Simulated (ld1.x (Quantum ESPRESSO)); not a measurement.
# Neodymium: generating and testing an ultrasoft potential

Task: generate the file, and judge it by its errors in other configurations, its logarithmic derivatives, its ghosts and its cutoff.

Method: ld1.x (Quantum ESPRESSO) 7.5, PBE, scalar-relativistic.

## Step 1: The design

Typed settings, in words:

```
element                 : neodymium (Nd, Z = 60)
type                    : ultrasoft
frozen core             : [Kr]
valence charge          : 24
reference configuration : 4d10 4f4 5s2 5p6 5d0 6s2 6p0
partial waves           : 5s (bound): rcut 2.00, rcutus 2.30 bohr; 6s (bound): rcut 2.00, rcutus 2.30 bohr; 5p (bound): rcut 2.25, rcutus 2.60 bohr; 6p (bound, empty): rcut 2.25, rcutus 2.60 bohr; 4d (bound): rcut 1.15, rcutus 1.30 bohr; 5d (bound, empty): rcut 1.15, rcutus 1.30 bohr; 4f (bound): rcut 1.45, rcutus 1.90 bohr; 4f channel at 4.2 Ry: rcut 1.45, rcutus 1.90 bohr
local potential         : all-electron potential smoothed inside 1.05 bohr (lloc = -1)
core correction         : Bessel-smoothed model core inside 1.00 bohr
augmentation charge     : PSQ, inside the norm-conserving radii
```

The outer shells as boxes (Hund's rule for the drawing; the calculation is spin-unpolarised):

```
[Kr] core
4d [↑↓][↑↓][↑↓][↑↓][↑↓]
4f [↑ ][↑ ][↑ ][↑ ][  ][  ][  ]
5s [↑↓]
5p [↑↓][↑↓][↑↓]
5d [  ][  ][  ][  ][  ]
6s [↑↓]
6p [  ][  ][  ]
```

An earlier all-electron run gives the scale for the radii.

All-electron outer shells of the reference configuration (PBE, scalar-relativistic, ld1.x):

```csv
shell,level (eV),outermost node (bohr),outermost maximum (bohr)
4s,-302.88,0.31,0.57
4p,-225.97,0.32,0.59
4d,-116.67,0.29,0.62
5s,-40.46,0.72,1.32
5p,-22.09,0.77,1.50
6s,-3.50,1.77,3.78
5d,-1.92,0.88,2.24
4f,-1.75,–,0.67
6p,-1.23,2.14,5.04
```

## Step 2: Generation

Contents of Nd.in:

```
 &input
   title='Nd', zed=60., rel=1, dft='PBE', iswitch=3,
   config='[Xe] 4f4 5d0 6s2 6p0',
   nld=4, rlderiv=2.85, eminld=-11.0, emaxld=5.0, deld=0.04
 /
 &inputp
   pseudotype=3, tm=.true., lloc=-1, rcloc=1.05,
   nlcc=.true., new_core_ps=.true., rcore=1.00,
   which_augfun='PSQ', rmatch_augfun_nc=.true.,
   file_pseudopw='Nd.UPF', file_wfcaegen='ae.wfc', file_wfcncgen='nc.wfc', file_beta='beta', file_chi='chi', file_wfcusgen='us.wfc'
 /
8
5S  1  0   2.00   0.00  2.00  2.30  0.0
6S  2  0   2.00   0.00  2.00  2.30  0.0
5P  2  1   6.00   0.00  2.25  2.60  0.0
6P  3  1   0.00   0.00  2.25  2.60  0.0
4D  3  2  10.00   0.00  1.15  1.30  0.0
5D  4  2   0.00   0.00  1.15  1.30  0.0
4F  4  3   4.00   0.00  1.45  1.90  0.0
4F  4  3   0.00   4.20  1.45  1.90  0.0
 &test
   configts(1)='4d10 4f4 5s2 5p6 5d0 6s2 6p0'
 /
```

Command:

```sh
$ ld1.x < Nd.in > Nd.out
```

The output, Nd.out (without the banner and most projector matrices):

```text
     Program LD1 v.7.5
     --------------------------- All-electron run ----------------------------

     Nd
     scalar relativistic calculation

     atomic number is 60.00
     dft =PBE   lsd =0 sic =0 latt =0  beta=0.20 tr2=1.0E-14
     Exchange-correlation= PBE
                           (   1   4   3   4   0   0   0)
     mesh =1257 r(mesh) = 100.04854 a.u. xmin = -7.00 dx = 0.01250
     1 Ry =  13.60569312 eV, c = 137.03599908

     n l     nl                  e(Ry)          e(Ha)          e(eV)
     1 0     1S 1( 2.00)     -3190.1189     -1595.0594    -43403.7785
     2 0     2S 1( 2.00)      -515.9784      -257.9892     -7020.2431
     2 1     2P 1( 6.00)      -461.2298      -230.6149     -6275.3515
     3 0     3S 1( 2.00)      -111.9436       -55.9718     -1523.0700
     3 1     3P 1( 6.00)       -94.6801       -47.3401     -1288.1884
     4 0     4S 1( 2.00)       -22.2614       -11.1307      -302.8824
     4 1     4P 1( 6.00)       -16.6084        -8.3042      -225.9694
     3 2     3D 1(10.00)       -70.7413       -35.3706      -962.4844
     5 0     5S 1( 2.00)        -2.9740        -1.4870       -40.4628
     5 1     5P 1( 6.00)        -1.6235        -0.8117       -22.0885
     4 2     4D 1(10.00)        -8.5754        -4.2877      -116.6739
     4 3     4F 1( 4.00)        -0.1287        -0.0644        -1.7511
     5 2     5D 1( 0.00)        -0.1409        -0.0705        -1.9173
     6 0     6S 1( 2.00)        -0.2574        -0.1287        -3.5017
     6 1     6P 1( 0.00)        -0.0905        -0.0453        -1.2318

     final scf error:  2.0E-15 reached in  33 iterations

     Etot =  -19247.976099 Ry,   -9623.988049 Ha, -261882.056035 eV

     Ekin =   20487.125564 Ry,   10243.562782 Ha,  278741.543393 eV
     Encl =  -46749.361189 Ry,  -23374.680594 Ha, -636057.462031 eV
     Eh   =    7458.516287 Ry,    3729.258143 Ha,  101478.283748 eV
     Exc  =    -444.256760 Ry,    -222.128380 Ha,   -6044.421145 eV

     normalization and overlap integrals

     s(1S/1S) =  1.000000  <r> =   0.0236  <r2> =    0.0008  r(max) =   0.0151
     s(2S/2S) =  1.000000  <r> =   0.1010  <r2> =    0.0120  r(max) =   0.0857
     s(2P/2P) =  1.000000  <r> =   0.0888  <r2> =    0.0096  r(max) =   0.0693
     s(3S/3S) =  1.000000  <r> =   0.2663  <r2> =    0.0810  r(max) =   0.2449
     s(3P/3P) =  1.000000  <r> =   0.2645  <r2> =    0.0811  r(max) =   0.2389
     s(4S/4S) =  1.000000  <r> =   0.6073  <r2> =    0.4161  r(max) =   0.5659
     s(4P/4P) =  1.000000  <r> =   0.6431  <r2> =    0.4703  r(max) =   0.5875
     s(3D/3D) =  1.000000  <r> =   0.2417  <r2> =    0.0688  r(max) =   0.1956
     s(5S/5S) =  1.000000  <r> =   1.4729  <r2> =    2.4409  r(max) =   1.3240
     s(5P/5P) =  1.000000  <r> =   1.7289  <r2> =    3.3995  r(max) =   1.5003
     s(4D/4D) =  1.000000  <r> =   0.7070  <r2> =    0.5802  r(max) =   0.6176
     s(4F/4F) =  1.000001  <r> =   1.1296  <r2> =    1.8440  r(max) =   0.6657
     s(5D/5D) =  1.000000  <r> =   3.3226  <r2> =   13.7749  r(max) =   2.2382
     s(6S/6S) =  1.000000  <r> =   4.4360  <r2> =   22.3352  r(max) =   3.7835
     s(6P/6P) =  1.000000  <r> =   6.1391  <r2> =   43.2793  r(max) =   5.0438

     ------------------------ End of All-electron run ------------------------

     --------------------- Generating US pseudopotential ---------------------

      Generating local potential from pseudized AE potential:
      Matching radius rcloc =   1.0500

      Local pseudo, rcloc= 1.057 Estimated cut-off energy=    22.12 Ry

      Computing core charge for nlcc:

       r > 1.01 : true rho core
      Core charge pseudized with two Bessel functions
      Integrated core pseudo-charge :  10.32
      Wfc-us  5S rcutus= 2.295  Estimated cut-off energy=    10.40 Ry
      Wfc-us  6S rcutus= 2.295  Estimated cut-off energy=    20.76 Ry
      Wfc-us  5P rcutus= 2.600  Estimated cut-off energy=    12.52 Ry
      Wfc-us  6P rcutus= 2.600  Estimated cut-off energy=    22.75 Ry
      Wfc-us  4D rcutus= 1.291  Estimated cut-off energy=    74.33 Ry
      Wfc-us  5D rcutus= 1.291  Estimated cut-off energy=    60.08 Ry
      Wfc-us  4F rcutus= 1.879  Estimated cut-off energy=    45.07 Ry
      Wfc-us  4F rcutus= 1.879  Estimated cut-off energy=    43.11 Ry

     Q pseudized with Bessel functions
     Expected ecutrho=     350.7524 due to l1=  2   l2=  3

     ------------------- End of pseudopotential generation -------------------

     [... the all-electron block is printed once more ...]


     Computing logarithmic derivative in   2.85601
     Computing logarithmic derivative in   2.85601
     Computing the partial wave expansion
     R is outside the sphere for l=    0 j= 0.00
     R is outside the sphere for l=    0 j= 0.00
     R is outside the sphere for l=    1 j= 0.00
     R is outside the sphere for l=    1 j= 0.00
     R is outside the sphere for l=    2 j= 0.00
     R is outside the sphere for l=    2 j= 0.00
     R is outside the sphere for l=    3 j= 0.00
     R is outside the sphere for l=    3 j= 0.00

     ---------------------- Testing the pseudopotential ----------------------

     Nd
     scalar relativistic calculation

     atomic number is 60.00   valence charge is 24.00
     dft =PBE   lsd =0 sic =0 latt =0  beta=0.20 tr2=1.0E-14
     mesh =1257 r(mesh) = 100.04854 xmin = -7.00 dx = 0.01250

     n l     nl             e AE (Ry)        e PS (Ry)    De AE-PS (Ry)
     3 2     4D   1(10.00)       -8.57537       -8.57535       -0.00002
     4 3     4F   1( 4.00)       -0.12871       -0.12869       -0.00002
     1 0     5S   1( 2.00)       -2.97396       -2.97395       -0.00002
     2 1     5P   1( 6.00)       -1.62347       -1.62346       -0.00001
     4 2     5D   1( 0.00)       -0.14092       -0.14089       -0.00003
     2 0     6S   1( 2.00)       -0.25737       -0.25736       -0.00000
     3 1     6P   1( 0.00)       -0.09054       -0.09054       -0.00000

     eps = 3.5E-15  iter = 10

     Etot =  -19247.976099 Ry,   -9623.988049 Ha, -261882.056035 eV
     Etotps =  -554.750621 Ry,    -277.375310 Ha,   -7547.766704 eV

     Ekin =      95.444813 Ry,      47.722407 Ha,    1298.592839 eV
     Encl =   -1221.810222 Ry,    -610.905111 Ha,  -16623.574930 eV
     Ehrt =     433.532977 Ry,     216.766489 Ha,    5898.516646 eV
     Ecxc =     -79.380557 Ry,     -39.690279 Ha,   -1080.027504 eV
     (Ecc =     -26.558793 Ry,     -13.279397 Ha,    -361.350791 eV)
     Epseu=     217.462368 Ry,     108.731184 Ha,    2958.726246 eV

     ---------------------- End of pseudopotential test ----------------------
```

It took 3.8 s on 1 thread of Neoverse-N1, shared host. (Generation and the later configuration tests together.)

Partial waves on a coarse radial grid (AE all-electron, PS pseudo):

```csv
r (bohr),6s AE,6s PS
0.130,-0.0326,-0.1233
0.260,-0.0564,-0.2373
0.390,0.1139,-0.3337
0.520,0.1432,-0.4061
0.650,0.0494,-0.4506
0.780,-0.0757,-0.4658
0.910,-0.1761,-0.4532
1.040,-0.2327,-0.4162
1.170,-0.2464,-0.3599
1.300,-0.2252,-0.2900
1.430,-0.1791,-0.2121
1.560,-0.1172,-0.1311
1.690,-0.0468,-0.0507
1.820,0.0264,0.0265
1.950,0.0985,0.0994
2.080,0.1668,0.1672
2.210,0.2297,0.2297
2.340,0.2863,0.2863
2.470,0.3364,0.3364
2.600,0.3799,0.3799
2.730,0.4170,0.4170
2.860,0.4482,0.4482
2.990,0.4738,0.4738
3.120,0.4945,0.4945
3.250,0.5106,0.5106
3.380,0.5226,0.5226
```

[end of part 1 of 2]
